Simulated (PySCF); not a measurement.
# C4CoN4: ligand-field states

What do calculations give for the ligand-field states of C4CoN4?

Programs: PySCF 2.14.0, with routines of our own; each step states its level. All values are computed. Atoms count from 0.

## 1. The starting structure

9 atoms, charge 0, states of the metal's open shell are computed; geometry from: model geometry, bond lengths from ionic radii.

## 2. Ligand-field states: state-averaged CASSCF

The job: settings as JSON, then the geometry in Å.

```
{"job": {"kind": "lf", "basis": {"metal": "x2c-TZVPall", "ligand": "x2c-SVPall"}, "nevpt": true}, "charge": 0, "metal": "Co", "open_shell": "d5"}
Co     0.000000     0.000000     0.000000
C      1.045004     1.045004     1.045004
N      1.717617     1.717617     1.717617
C     -1.045004    -1.045004     1.045004
N     -1.717617    -1.717617     1.717617
C     -1.045004     1.045004    -1.045004
N     -1.717617     1.717617    -1.717617
C      1.045004    -1.045004    -1.045004
N      1.717617    -1.717617    -1.717617
```

Method: state-averaged CASSCF of the metal d shell, SC-NEVPT2 on the averaged canonical orbitals, state-interaction spin-orbit coupling.

Command:

```
> OMP_NUM_THREADS=1 python lf_run.py task.json out
```

One launch serves the whole session: the jobs run in the order shown.

The log of the run:

```text
basis functions 160, electrons 79, active (5e, 5o)
stage 1: DIIS on the effective Fock matrix, level shift 0.30
cycle   1  E = -1750.4158776385  dE = -1.750e+03  max|g| = 3.179e+00
cycle   2  E = -1756.6422216068  dE = -6.226e+00  max|g| = 1.562e+00
cycle   3  E = -1759.3774221005  dE = -2.735e+00  max|g| = 1.390e+00
cycle   4  E = -1759.5771687055  dE = -1.997e-01  max|g| = 2.744e-01
cycle   5  E = -1759.2785998880  dE =  2.986e-01  max|g| = 5.110e-01
cycle   6  E = -1759.7174602617  dE = -4.389e-01  max|g| = 2.738e-01
cycle   7  E = -1759.3356866207  dE =  3.818e-01  max|g| = 4.699e-01
cycle   8  E = -1759.7137852738  dE = -3.781e-01  max|g| = 1.392e-01
cycle   9  E = -1759.4298692707  dE =  2.839e-01  max|g| = 3.365e-01
cycle  10  E = -1759.7119682680  dE = -2.821e-01  max|g| = 1.837e-01
cycle  11  E = -1759.5496944003  dE =  1.623e-01  max|g| = 2.977e-01
cycle  12  E = -1759.6791829249  dE = -1.295e-01  max|g| = 1.746e-01
cycle  13  E = -1759.5563834822  dE =  1.228e-01  max|g| = 2.958e-01
cycle  14  E = -1759.6629352859  dE = -1.066e-01  max|g| = 1.908e-01
cycle  15  E = -1759.5562575406  dE =  1.067e-01  max|g| = 2.871e-01
stage 2: quasi-Newton rotations from the point of smallest gradient
cycle  17  E = -1759.9668203613  dE = -2.530e-01  max|g| = 3.061e-01
cycle  18  E = -1760.3780692191  dE = -4.112e-01  max|g| = 1.213e-01
cycle  21  E = -1760.4171065817  dE = -3.904e-02  max|g| = 1.311e-01
cycle  22  E = -1760.4490852557  dE = -3.198e-02  max|g| = 7.692e-02
cycle  23  E = -1760.4548233393  dE = -5.738e-03  max|g| = 3.291e-02
cycle  24  E = -1760.4567212202  dE = -1.898e-03  max|g| = 7.577e-03
cycle  25  E = -1760.4569204211  dE = -1.992e-04  max|g| = 2.041e-03
cycle  26  E = -1760.4569347491  dE = -1.433e-05  max|g| = 5.585e-04
cycle  27  E = -1760.4569367540  dE = -2.005e-06  max|g| = 2.120e-04
cycle  28  E = -1760.4569368824  dE = -1.285e-07  max|g| = 1.097e-04
cycle  29  E = -1760.4569369037  dE = -2.127e-08  max|g| = 1.320e-05
cycle  30  E = -1760.4569369045  dE = -8.167e-10  max|g| = 4.653e-06
converged average energy = -1760.4569369045

 mult deg   label        CASSCF/cm-1   NEVPT2/cm-1
   2   3   2T2                 0.0           0.0
   4   3   4T1             -6465.8       23066.3
   2   1   2A2               677.8       29431.0
   6   1   6A1            -21262.1       30156.0
   4   3   4T2             -2983.3       31390.9
   2   2   2E               4253.3       32850.1
   2   3   2T1              4249.6       33271.0
   2   3   2T2              6370.7       34624.2
   2   3   2T1             12027.5       40081.5
   4   3   4T2              1837.0       42070.4
   2   3   2T2             16942.0       47812.6
   2   1   2A1             11268.6       47997.1
   4   2   4E               3807.6       48395.0
   4   1   4A1              1951.0       50065.5
   2   2   2E              13877.1       50603.6
   2   3   2T2             12207.0       51677.6
   4   3   4T1             11987.9       52310.8
   2   1   2A1             14422.5       52583.9
   4   2   4E              10849.7       55966.6
   2   2   2E              22102.5       57376.8
   2   3   2T2             19322.3       58928.7
   2   3   2T1             21407.4       63254.2
   2   3   2T1             27531.7       63560.8
   2   3   2T1             22075.9       63654.3
   2   2   2E              29502.9       64631.9
   2   1   2A2             25836.5       66033.9
   2   1   2A1             29945.2       67795.3
   4   1   4A2             25388.1       68478.9
   2   3   2T2             31180.3       70201.7
   4   3   4T1             27599.1       73705.4
   2   2   2E              38988.1       76009.7
   4   3   4T2             33175.1       76320.0
   2   1   2A2             34706.7       78202.0
   2   2   2E              45805.6       79712.2
   2   3   2T2             43483.0       80160.9
   2   3   2T1             45471.4       80807.1
   2   3   2T1             37236.9       81748.7
   2   1   2A1             49878.0       83455.2
   2   3   2T2             52856.3       83712.8
   2   3   2T2             49037.8       86147.2
   2   3   2T1             58418.4       86817.9
   2   2   2E              67461.0       88144.2
   2   3   2T2             75713.3       91356.4

spin-orbit levels / cm-1
      0.00  x4  2T2 1.00
    488.73  x2  2T2 1.00
  23198.06  x4  4T1 0.99
  23209.66  x2  4T1 0.99
  23237.42  x2  4T1 1.00
  23239.12  x4  4T1 1.00
  29534.65  x2  2A2 0.97
  30387.58  x4  6A1 0.99
  30387.67  x2  6A1 0.99
  31391.84  x4  4T2 0.98
  31410.52  x2  4T2 1.00
  31649.12  x4  4T2 0.99
  31874.24  x2  4T2 0.97
  33038.47  x4  2E 0.95
  33285.97  x2  2T1 1.00
  33511.32  x4  2T1 0.96
  34711.84  x2  2T2 1.00
  34864.53  x4  2T2 0.98
  40117.14  x2  2T1 0.98
  40287.20  x4  2T1 0.98
```

It took 32 s on 1 thread of Intel Xeon Platinum 8259CL at 2.50GHz, shared host; peak memory 0.37 GiB.

Warnings kept with the result: strongly covalent, metal-shell active space is small for this complex.

From this job:

| quantity | value |
| --- | --- |
| spin-orbit constant ζ | 402 cm⁻¹ |

Powder susceptibility:

| T (K) | χT (cm³ K/mol) | μ(eff) |
| --- | --- | --- |
| 2 | 0.036 | 0.53 |
| 5 | 0.038 | 0.55 |
| 10 | 0.043 | 0.58 |
| 20 | 0.051 | 0.64 |
| 30 | 0.060 | 0.69 |
| 50 | 0.078 | 0.79 |
| 75 | 0.099 | 0.89 |
| 100 | 0.121 | 0.98 |
| 150 | 0.164 | 1.15 |
| 200 | 0.204 | 1.28 |
| 250 | 0.239 | 1.38 |
| 300 | 0.270 | 1.47 |

## 3. Ligand-field states: state-averaged CASSCF (bond length × 0.92)

The job: settings as JSON, then the geometry in Å.

```
{"job": {"kind": "lf", "basis": {"metal": "x2c-TZVPall", "ligand": "x2c-SVPall"}, "nevpt": true, "reuse": true}, "charge": 0, "metal": "Co", "open_shell": "d5"}
Co     0.000000     0.000000     0.000000
C      0.961404     0.961404     0.961404
N      1.634017     1.634017     1.634017
C     -0.961404    -0.961404     0.961404
N     -1.634017    -1.634017     1.634017
C     -0.961404     0.961404    -0.961404
N     -1.634017     1.634017    -1.634017
C      0.961404    -0.961404    -0.961404
N      1.634017    -1.634017    -1.634017
```

Method: state-averaged CASSCF of the metal d shell, SC-NEVPT2 on the averaged canonical orbitals, state-interaction spin-orbit coupling.

The log of the run:

```text
basis functions 160, electrons 79, active (5e, 5o)
start from the orbitals of the previous structure
stage 1: DIIS on the effective Fock matrix, level shift 0.30
cycle   1  E = -1746.6100005747  dE = -1.747e+03  max|g| = 1.266e+01
cycle   2  E = -1758.7773195108  dE = -1.217e+01  max|g| = 7.801e-01
cycle   3  E = -1759.5522383082  dE = -7.749e-01  max|g| = 7.247e-01
cycle   4  E = -1760.1428467357  dE = -5.906e-01  max|g| = 5.161e-01
cycle   5  E = -1760.3126053785  dE = -1.698e-01  max|g| = 1.226e-01
cycle   6  E = -1760.3241388866  dE = -1.153e-02  max|g| = 5.583e-02
cycle   7  E = -1760.3195536269  dE =  4.585e-03  max|g| = 1.034e-01
cycle   8  E = -1760.2971495868  dE =  2.240e-02  max|g| = 1.326e-01
cycle   9  E = -1760.2284603159  dE =  6.869e-02  max|g| = 1.549e-01
cycle  10  E = -1760.1878185830  dE =  4.064e-02  max|g| = 1.181e-01
cycle  11  E = -1760.1798924948  dE =  7.926e-03  max|g| = 1.212e-01
cycle  12  E = -1760.1782161206  dE =  1.676e-03  max|g| = 1.234e-01
cycle  13  E = -1760.1834108247  dE = -5.195e-03  max|g| = 1.297e-01
cycle  14  E = -1760.1924353135  dE = -9.024e-03  max|g| = 1.473e-01
cycle  15  E = -1760.2669039063  dE = -7.447e-02  max|g| = 1.614e-01
stage 2: quasi-Newton rotations from the point of smallest gradient
cycle  17  E = -1760.3290340140  dE = -4.895e-03  max|g| = 5.712e-02
cycle  19  E = -1760.3336399946  dE = -4.606e-03  max|g| = 2.768e-02
cycle  20  E = -1760.3355662842  dE = -1.926e-03  max|g| = 1.262e-02
cycle  21  E = -1760.3356979066  dE = -1.316e-04  max|g| = 6.909e-03
cycle  22  E = -1760.3357715313  dE = -7.362e-05  max|g| = 1.372e-03
cycle  23  E = -1760.3357765952  dE = -5.064e-06  max|g| = 2.420e-04
cycle  24  E = -1760.3357771038  dE = -5.086e-07  max|g| = 1.523e-04
cycle  25  E = -1760.3357772259  dE = -1.222e-07  max|g| = 3.598e-05
cycle  26  E = -1760.3357772315  dE = -5.532e-09  max|g| = 7.525e-06
converged average energy = -1760.3357772315

 mult deg   label        CASSCF/cm-1   NEVPT2/cm-1
   2   3   2T2                 0.0           0.0
   4   3   4T1              -212.9       27218.0
   4   3   4T2              3023.2       30670.7
   2   1   2A2              5497.6       32014.9
   2   2   2E               8750.2       34521.5
   2   3   2T2             11736.8       35300.3
   2   3   2T1              9034.1       35517.5
   6   1   6A1             -7611.5       38707.7
   2   3   2T1             17140.5       40511.5
   2   1   2A1             15279.3       41068.0
   2   3   2T2             18758.2       46522.0
   2   2   2E              21574.3       48886.1
   4   3   4T2             11505.9       51115.0
   4   2   4E              14686.8       54072.6
   4   1   4A1             13146.2       55877.4
   4   3   4T1             21760.3       56584.3
   2   3   2T2             22929.8       57223.2
   2   2   2E              28944.0       60262.1
   4   2   4E              21127.8       60482.3
   2   1   2A1             22920.3       63072.3
   2   3   2T2             28005.9       65232.3
   2   3   2T1             30564.4       66158.0
   2   3   2T1             29544.5       66756.9
   2   3   2T1             35588.2       67305.2
   2   2   2E              37670.6       67848.5
   2   1   2A2             34795.7       68560.4
   2   1   2A1             38206.7       71089.1
   4   1   4A2             33289.9       71151.9
   2   3   2T2             39415.3       71709.0
   2   2   2E              48204.5       78636.4
   4   3   4T1             41818.8       79600.4
   4   3   4T2             46153.1       81471.8
   2   3   2T2             53679.7       82940.9
   2   3   2T1             49231.6       83084.1
   2   1   2A2             47401.3       83428.2
   2   3   2T1             52400.2       84222.6
   2   2   2E              53629.8       84242.5
   2   3   2T2             58998.4       86510.3
   2   1   2A1             59868.6       87702.7
   2   3   2T1             66550.9       89783.5
   2   3   2T2             61742.5       89904.7
   2   2   2E              75134.3       91842.9
   2   3   2T2             88607.6       95924.1

spin-orbit levels / cm-1
      0.00  x4  2T2 1.00
    291.93  x2  2T2 1.00
  27297.61  x4  4T1 1.00
  27303.19  x2  4T1 1.00
  27331.09  x4  4T1 1.00
  27340.62  x2  4T1 1.00
  30714.14  x4  4T2 1.00
  30716.21  x2  4T2 1.00
  30816.36  x4  4T2 1.00
  30864.15  x2  4T2 0.99
  32134.87  x2  2A2 0.98
  34627.22  x4  2E 1.00
  35378.62  x2  2T2 1.00
  35406.29  x4  2T2 0.94 2T1 0.06
  35535.30  x2  2T1 1.00
  35675.63  x4  2T1 0.94 2T2 0.06
  38845.04  x6  6A1 1.00
  40503.76  x2  2T1 0.94 2A1 0.05
  40648.96  x4  2T1 1.00
```

Run time: 21 s. Hardware: 1 thread of Intel Xeon Platinum 8259CL at 2.50GHz, shared host; peak memory 0.39 GiB.

Warnings kept with the result: an active orbital is not mainly the metal shell.

An active orbital is only 52 % metal, under the run's own bar for a metal shell, so levels, ζ, ground spin and magnetism of this run may not be those of the metal's shell and are not read here.

## 4. Ligand-field states: state-averaged CASSCF (bond length × 0.96)

The job: settings as JSON, then the geometry in Å.

```
{"job": {"kind": "lf", "basis": {"metal": "x2c-TZVPall", "ligand": "x2c-SVPall"}, "nevpt": true, "reuse": true}, "charge": 0, "metal": "Co", "open_shell": "d5"}
Co     0.000000     0.000000     0.000000
C      1.003204     1.003204     1.003204
N      1.675817     1.675817     1.675817
C     -1.003204    -1.003204     1.003204
N     -1.675817    -1.675817     1.675817
C     -1.003204     1.003204    -1.003204
N     -1.675817     1.675817    -1.675817
C      1.003204    -1.003204    -1.003204
N      1.675817    -1.675817    -1.675817
```

With the program's defaults for keys left out, this is: state-averaged CASSCF of the metal d shell, SC-NEVPT2 on the averaged canonical orbitals, state-interaction spin-orbit coupling.

The log of the run:

```text
basis functions 160, electrons 79, active (5e, 5o)
start from the orbitals of the previous structure
stage 1: DIIS on the effective Fock matrix, level shift 0.30
cycle   1  E = -1754.6577898050  dE = -1.755e+03  max|g| = 8.162e+00
cycle   2  E = -1758.9857534673  dE = -4.328e+00  max|g| = 6.564e-01
cycle   3  E = -1759.5222776046  dE = -5.365e-01  max|g| = 1.222e+00
cycle   4  E = -1758.6850282490  dE =  8.372e-01  max|g| = 6.771e-01
cycle   5  E = -1757.1675836120  dE =  1.517e+00  max|g| = 1.470e+00
cycle   6  E = -1756.6194153329  dE =  5.482e-01  max|g| = 1.754e+00
cycle   7  E = -1756.7890105049  dE = -1.696e-01  max|g| = 1.886e+00
cycle   8  E = -1757.1234383223  dE = -3.344e-01  max|g| = 1.702e+00
cycle   9  E = -1757.2194326892  dE = -9.599e-02  max|g| = 1.640e+00
cycle  10  E = -1757.3524528096  dE = -1.330e-01  max|g| = 1.560e+00
cycle  11  E = -1757.5712817104  dE = -2.188e-01  max|g| = 1.285e+00
cycle  12  E = -1758.4696361927  dE = -8.984e-01  max|g| = 8.721e-01
cycle  13  E = -1758.9964232557  dE = -5.268e-01  max|g| = 1.052e+00
cycle  14  E = -1760.2563181835  dE = -1.260e+00  max|g| = 2.028e-01
cycle  15  E = -1760.3061777027  dE = -4.986e-02  max|g| = 3.293e-01
stage 2: quasi-Newton rotations from the point of smallest gradient
cycle  18  E = -1760.3357848000  dE = -7.947e-02  max|g| = 2.465e-01
cycle  20  E = -1760.3763437658  dE = -4.056e-02  max|g| = 4.591e-02
cycle  21  E = -1760.4077501702  dE = -3.141e-02  max|g| = 6.415e-02
cycle  22  E = -1760.4113361288  dE = -3.586e-03  max|g| = 1.036e-02
cycle  23  E = -1760.4116306548  dE = -2.945e-04  max|g| = 2.634e-03
cycle  24  E = -1760.4116509437  dE = -2.029e-05  max|g| = 1.051e-03
cycle  25  E = -1760.4116521924  dE = -1.249e-06  max|g| = 2.747e-04
cycle  26  E = -1760.4116523291  dE = -1.366e-07  max|g| = 5.567e-05
cycle  27  E = -1760.4116523359  dE = -6.867e-09  max|g| = 1.704e-05
cycle  28  E = -1760.4116523368  dE = -8.474e-10  max|g| = 4.745e-06
converged average energy = -1760.4116523368

 mult deg   label        CASSCF/cm-1   NEVPT2/cm-1
   2   3   2T2                 0.0           0.0
   4   3   4T1             -3520.2       24890.8
   4   3   4T2                84.8       30149.4
   2   1   2A2              3022.7       30597.1
   2   2   2E               6502.4       33551.6
   6   1   6A1            -14981.5       33901.0
   2   3   2T1              6593.0       34298.9
   2   3   2T2              9048.4       34648.6
   2   3   2T1             14611.2       40252.7
   2   1   2A1             13706.2       42671.6
   4   3   4T2              6258.3       47026.9
   2   3   2T2             19566.4       50380.2
   2   2   2E              17833.4       50513.2
   2   3   2T2             15760.2       50665.8
   4   2   4E               8955.0       50956.2
   4   1   4A1              7205.3       52717.6
   4   3   4T1             16696.0       54276.5
   4   2   4E              15704.7       58037.3
   2   2   2E              25436.3       58189.5
   2   1   2A1             18210.4       59592.8
   2   3   2T2             23415.3       62799.2
   2   3   2T1             26175.8       64826.6
   2   3   2T1             25416.7       65000.9
   2   3   2T1             31454.0       65430.1
   2   2   2E              33489.5       66014.4
   2   1   2A2             30224.6       67238.8
   2   1   2A1             33926.7       69442.5
   4   1   4A2             29238.9       69716.0
   2   3   2T2             35348.4       70997.7
   4   3   4T1             34185.4       76714.2
   2   2   2E              43613.2       78274.3
   4   3   4T2             39255.1       79034.7
   2   1   2A2             40627.5       81020.0
   2   2   2E              49340.5       81537.6
   2   3   2T1             48824.2       81714.4
   2   3   2T2             48483.8       82175.4
   2   3   2T1             43204.4       83724.6
   2   3   2T2             56480.7       85527.4
   2   1   2A1             54697.8       85975.4
   2   3   2T2             54546.3       87950.4
   2   3   2T1             62260.2       88520.5
   2   2   2E              71288.1       90549.3
   2   3   2T2             81462.9       94681.6

spin-orbit levels / cm-1
      0.00  x4  2T2 1.00
    411.51  x2  2T2 1.00
  25007.71  x4  4T1 0.99
  25016.83  x2  4T1 0.99
  25039.71  x4  4T1 1.00
  25041.13  x2  4T1 1.00
  30193.56  x4  4T2 1.00
  30197.20  x2  4T2 1.00
  30305.96  x2  4T2 0.73 2A2 0.26
  30357.47  x4  4T2 1.00
  30897.23  x2  2A2 0.73 4T2 0.26
  33699.35  x4  2E 0.99
  34091.91  x2  6A1 1.00
  34092.06  x4  6A1 1.00
  34316.64  x2  2T1 1.00
  34476.69  x4  2T1 0.92 2T2 0.08
  34747.17  x2  2T2 1.00
  34853.22  x4  2T2 0.92 2T1 0.08
  40285.77  x2  2T1 0.99
  40438.41  x4  2T1 1.00
```

Run time: 22 s. Hardware: 1 thread of Intel Xeon Platinum 8259CL at 2.50GHz, shared host; peak memory 0.39 GiB.

Warnings kept with the result: strongly covalent, metal-shell active space is small for this complex.

From this job:

| quantity | value |
| --- | --- |
| spin-orbit constant ζ | 379 cm⁻¹ |

Powder susceptibility:

| T (K) | χT (cm³ K/mol) | μ(eff) |
| --- | --- | --- |
| 2 | 0.064 | 0.72 |
| 20 | 0.081 | 0.80 |
| 100 | 0.154 | 1.11 |
| 300 | 0.292 | 1.53 |

(Part 1 of 2 ends here.)
